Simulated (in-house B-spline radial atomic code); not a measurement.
# Tl³⁺: a fraction of an electron removed from 4d

How does the TPSSh energy of Tl³⁺ change when part of an electron is removed from 4d?

Method: scalar-relativistic (spin-free one-electron X2C) TPSSh, spin-polarised, spherical fractional occupations, Fermi nucleus, basis-set limit. Code: in-house B-spline radial atomic code version 1.

### Step 1. The atom as given

- element: thallium (Z = 81)
- charge: +3
- electrons: 78
- configuration: [Xe] 4f14 5d10
- Hamiltonian: scalar-relativistic (X2C)
- nucleus: Fermi, rms radius 5.476 fm

Outer shells as boxes (Hund's rule):

[Xe] 4f14 5d10
```
[Xe] core
4f [↑↓][↑↓][↑↓][↑↓][↑↓][↑↓][↑↓]
5d [↑↓][↑↓][↑↓][↑↓][↑↓]
```

Where spins are not typed, each open shell is filled with up spins first.

### Step 2. The start, at fraction 0

The run's settings:

```ini
Z = 81
electrons = 78.0
configuration = [Xe] 4f14 5d10
hamiltonian = x2c
method = tpssh
spin_polarised = True
nucleus = fermi
rms_radius = 5.4759
mass_number = 205
atomic_mass = 204.974427318
speed_of_light = 137.035999084
```

The program writes no log. Results of the run, from its result record (rounded, main fields):

```text
status: converged
scf [iteration, energy, orbital gradient]:
  - [1, -20246.9318963, 0.138]
  - [2, -20246.9388785, 0.00219]
  - [3, -20246.9389216, 0.00092]
  - [4, -20246.9389242, 0.000376]
  - [5, -20246.9389244, 4.72e-05]
  - [6, -20246.9389245, 1.29e-05]
  - [7, -20246.9389245, 4.64e-06]
  - [8, -20246.9389245, 1.54e-06]
  - [9, -20246.9389245, 1.95e-07]
energy [hartree]: {"total": -20246.9389245, "kinetic": 23467.1724973, "nuclear": -51102.0430822, "coulomb": 7773.01581928, "exact_exchange": -37.999796735, "xc": -347.084362049}
orbitals [hartree, bohr; up spins, the down spins are equal]:
  - ["name", "occ", "eps", "<r>", "<r^2>", "<1/r>", "r_max"]
  - ["1s up", 1.0, -3139.3455, 0.015456, 0.00033842, 111.09, 0.0090295]
  - ["2s up", 1.0, -560.27933, 0.067852, 0.0055177, 26.165, 0.057928]
  - ["2p up", 3.0, -484.38148, 0.061676, 0.0046698, 20.96, 0.047617]
  - ["3s up", 1.0, -134.91007, 0.1769, 0.035942, 9.3733, 0.16398]
  - ["3p up", 3.0, -112.88112, 0.17827, 0.036973, 8.004, 0.16332]
  - ["3d up", 5.0, -88.941072, 0.16241, 0.030885, 7.3818, 0.13337]
  - ["4s up", 1.0, -31.136992, 0.39165, 0.17326, 3.9057, 0.36951]
  - ["4p up", 3.0, -23.855642, 0.41634, 0.19713, 3.395, 0.3884]
  - ["4d up", 5.0, -15.00266, 0.43984, 0.22344, 3.0142, 0.39588]
  - ["5s up", 1.0, -5.9664165, 0.88173, 0.87157, 1.5794, 0.81145]
  - ["5p up", 3.0, -3.9670908, 1.0065, 1.1427, 1.3274, 0.90453]
  - ["4f up", 7.0, -5.3488004, 0.4678, 0.26303, 2.6037, 0.35843]
  - ["5d up", 5.0, -1.6570624, 1.3374, 2.0682, 0.97594, 1.1083]
sum_r [bohr^k]: {"-1": 656.5113, "1": 38.9895, "2": 37.36985}
```

Run time: 0.47 s. Hardware: 1 thread, shared host.

Meta-GGA runs start from a PBE run whose iterations are not counted.

### Step 3. 0.06 electron removed from 4d

Settings: those of step 2 with these lines changed.

```diff
@@ -1,4 +1,4 @@
 Z = 81
-electrons = 78.0
-configuration = [Xe] 4f14 5d10
+electrons = 77.94
+configuration = [Kr] 4d9.94 4f14 5s2 5p6 5d10
 hamiltonian = x2c
```

Results of the run:

```text
status: converged
iterations: 9
energy [hartree]: {"total": -20246.036886, "kinetic": 23466.3039221, "nuclear": -51095.255402, "coulomb": 7767.88490191, "exact_exchange": -37.9799145363, "xc": -346.990393515}
orbitals [hartree, bohr; first row names the columns]:
  - ["name", "occ", "eps", "<r>"]
  - ["1s up", 1.0, -3139.4304, 0.015456]
  - ["1s down", 1.0, -3139.4304, 0.015456]
  - ["2s up", 1.0, -560.3649, 0.067852]
  - ["2s down", 1.0, -560.36296, 0.067852]
  - ["2p up", 3.0, -484.46724, 0.061676]
  - ["2p down", 3.0, -484.46553, 0.061676]
  - ["3s up", 1.0, -134.98772, 0.17689]
  - ["3s down", 1.0, -134.98697, 0.17689]
  - ["3p up", 3.0, -112.95887, 0.17827]
  - ["3p down", 3.0, -112.95794, 0.17827]
  - ["3d up", 5.0, -89.020215, 0.16241]
  - ["3d down", 5.0, -89.018384, 0.16241]
  - ["4s up", 1.0, -31.208712, 0.3916]
  - ["4s down", 1.0, -31.20396, 0.3916]
  - ["4p up", 3.0, -23.925933, 0.41625]
  - ["4p down", 3.0, -23.921041, 0.41626]
  - ["4d up", 5.0, -15.071608, 0.43967]
  - ["4d down", 4.94, -15.065335, 0.43969]
  - ["4f up", 7.0, -5.4157341, 0.46728]
  - ["4f down", 7.0, -5.4122754, 0.46733]
  - ["5s up", 1.0, -6.0132184, 0.88093]
  - ["5s down", 1.0, -6.0124466, 0.88099]
  - ["5p up", 3.0, -4.0103337, 1.0051]
  - ["5p down", 3.0, -4.0098348, 1.0052]
  - ["5d up", 5.0, -1.6936869, 1.3325]
  - ["5d down", 5.0, -1.6934379, 1.3326]
sum_r [bohr^k]: {"-1": 656.4276, "1": 38.896, "2": 37.16238}
energy_minus_base [hartree]: 0.90203847
```

Run time: 0.46 s. Hardware: 1 thread, shared host.

energy_minus_base is the energy less that of the reference run.

### Step 4. 0.13 electron removed from 4d

Settings: those of step 3 with these lines changed.

```diff
@@ -1,4 +1,4 @@
 Z = 81
-electrons = 77.94
-configuration = [Kr] 4d9.94 4f14 5s2 5p6 5d10
+electrons = 77.87
+configuration = [Kr] 4d9.87 4f14 5s2 5p6 5d10
 hamiltonian = x2c
```

Results of the run:

```text
status: converged
iterations: 9
energy [hartree]: {"total": -20244.9797445, "kinetic": 23465.2859996, "nuclear": -51087.3066899, "coulomb": 7761.87831052, "exact_exchange": -37.9568705018, "xc": -346.880494123}
orbitals [hartree, bohr; first row names the columns]:
  - ["name", "occ", "eps", "<r>"]
  - ["1s up", 1.0, -3139.5297, 0.015456]
  - ["1s down", 1.0, -3139.5297, 0.015456]
  - ["2s up", 1.0, -560.46512, 0.067852]
  - ["2s down", 1.0, -560.4609, 0.067852]
  - ["2p up", 3.0, -484.56767, 0.061676]
  - ["2p down", 3.0, -484.56396, 0.061676]
  - ["3s up", 1.0, -135.07868, 0.17689]
  - ["3s down", 1.0, -135.07705, 0.17689]
  - ["3p up", 3.0, -113.04995, 0.17827]
  - ["3p down", 3.0, -113.04792, 0.17827]
  - ["3d up", 5.0, -89.112913, 0.1624]
  - ["3d down", 5.0, -89.108943, 0.1624]
  - ["4s up", 1.0, -31.292709, 0.39153]
  - ["4s down", 1.0, -31.282401, 0.39153]
  - ["4p up", 3.0, -24.008259, 0.41614]
  - ["4p down", 3.0, -23.997648, 0.41616]
  - ["4d up", 5.0, -15.152368, 0.43947]
  - ["4d down", 4.87, -15.138762, 0.43952]
  - ["4f up", 7.0, -5.4941615, 0.46667]
  - ["4f down", 7.0, -5.4866554, 0.46678]
  - ["5s up", 1.0, -6.0680911, 0.88]
  - ["5s down", 1.0, -6.0664166, 0.88013]
  - ["5p up", 3.0, -4.061047, 1.0035]
  - ["5p down", 3.0, -4.0599633, 1.0037]
  - ["5d up", 5.0, -1.7366887, 1.3269]
  - ["5d down", 5.0, -1.7361441, 1.3272]
sum_r [bohr^k]: {"-1": 656.3297, "1": 38.78786, "2": 36.92439}
energy_minus_base [hartree]: 1.95918001
```

Wall time 0.47 s (1 thread, shared host).

### Step 5. 0.26 electron removed from 4d

Settings: those of step 4 with these lines changed.

```diff
@@ -1,4 +1,4 @@
 Z = 81
-electrons = 77.87
-configuration = [Kr] 4d9.87 4f14 5s2 5p6 5d10
+electrons = 77.74
+configuration = [Kr] 4d9.74 4f14 5s2 5p6 5d10
 hamiltonian = x2c
```

Results of the run:

```text
status: converged
iterations: 8
energy [hartree]: {"total": -20243.0027977, "kinetic": 23463.3825893, "nuclear": -51072.461173, "coulomb": 7750.66594639, "exact_exchange": -37.9145119576, "xc": -346.675648339}
orbitals [hartree, bohr; first row names the columns]:
  - ["name", "occ", "eps", "<r>"]
  - ["1s up", 1.0, -3139.7153, 0.015457]
  - ["1s down", 1.0, -3139.7152, 0.015457]
  - ["2s up", 1.0, -560.65228, 0.067851]
  - ["2s down", 1.0, -560.64383, 0.067851]
  - ["2p up", 3.0, -484.75523, 0.061676]
  - ["2p down", 3.0, -484.7478, 0.061675]
  - ["3s up", 1.0, -135.24863, 0.17689]
  - ["3s down", 1.0, -135.24536, 0.17689]
  - ["3p up", 3.0, -113.2201, 0.17826]
  - ["3p down", 3.0, -113.21604, 0.17826]
  - ["3d up", 5.0, -89.286091, 0.16239]
  - ["3d down", 5.0, -89.278141, 0.1624]
  - ["4s up", 1.0, -31.449611, 0.3914]
  - ["4s down", 1.0, -31.42895, 0.39141]
  - ["4p up", 3.0, -24.162048, 0.41595]
  - ["4p down", 3.0, -24.14078, 0.41598]
  - ["4d up", 5.0, -15.30325, 0.4391]
  - ["4d down", 4.74, -15.275987, 0.43921]
  - ["4f up", 7.0, -5.6407624, 0.46556]
  - ["4f down", 7.0, -5.6257044, 0.46576]
  - ["5s up", 1.0, -6.1707559, 0.87826]
  - ["5s down", 1.0, -6.1673989, 0.87852]
  - ["5p up", 3.0, -4.155968, 1.0006]
  - ["5p down", 3.0, -4.1537903, 1.0009]
  - ["5d up", 5.0, -1.8173187, 1.3166]
  - ["5d down", 5.0, -1.8162104, 1.3172]
sum_r [bohr^k]: {"-1": 656.1468, "1": 38.58962, "2": 36.49349}
energy_minus_base [hartree]: 3.9361268
```

Wall time 0.43 s (1 thread, shared host).

### Step 6. 0.41 electron removed from 4d

Settings: those of step 5 with these lines changed.

```diff
@@ -1,4 +1,4 @@
 Z = 81
-electrons = 77.74
-configuration = [Kr] 4d9.74 4f14 5s2 5p6 5d10
+electrons = 77.59
+configuration = [Kr] 4d9.59 4f14 5s2 5p6 5d10
 hamiltonian = x2c
```

Results of the run:

```text
status: converged
iterations: 8
energy [hartree]: {"total": -20240.6994391, "kinetic": 23461.1642772, "nuclear": -51055.1965478, "coulomb": 7737.63726592, "exact_exchange": -37.8663464493, "xc": -346.438088041}
orbitals [hartree, bohr; first row names the columns]:
  - ["name", "occ", "eps", "<r>"]
  - ["1s up", 1.0, -3139.931, 0.015457]
  - ["1s down", 1.0, -3139.9309, 0.015457]
  - ["2s up", 1.0, -560.86994, 0.067851]
  - ["2s down", 1.0, -560.8566, 0.06785]
  - ["2p up", 3.0, -484.97336, 0.061675]
  - ["2p down", 3.0, -484.96161, 0.061674]
  - ["3s up", 1.0, -135.44635, 0.17688]
  - ["3s down", 1.0, -135.4412, 0.17688]
  - ["3p up", 3.0, -113.41806, 0.17826]
  - ["3p down", 3.0, -113.41166, 0.17825]
  - ["3d up", 5.0, -89.48756, 0.16238]
  - ["3d down", 5.0, -89.475006, 0.16239]
  - ["4s up", 1.0, -31.632105, 0.39126]
  - ["4s down", 1.0, -31.599444, 0.39127]
  - ["4p up", 3.0, -24.340932, 0.41572]
  - ["4p down", 3.0, -24.307313, 0.41577]
  - ["4d up", 5.0, -15.478786, 0.43867]
  - ["4d down", 4.59, -15.435701, 0.43885]
  - ["4f up", 7.0, -5.8114386, 0.46429]
  - ["4f down", 7.0, -5.7876098, 0.4646]
  - ["5s up", 1.0, -6.2904221, 0.87626]
  - ["5s down", 1.0, -6.2851137, 0.87667]
  - ["5p up", 3.0, -4.2666682, 0.99728]
  - ["5p down", 3.0, -4.263215, 0.99776]
  - ["5d up", 5.0, -1.911579, 1.3052]
  - ["5d down", 5.0, -1.9097964, 1.3061]
sum_r [bohr^k]: {"-1": 655.9341, "1": 38.36489, "2": 36.01325}
energy_minus_base [hartree]: 6.23948536
```

It took 0.43 s on 1 thread, shared host.

(Continued in part 2 of 2.)
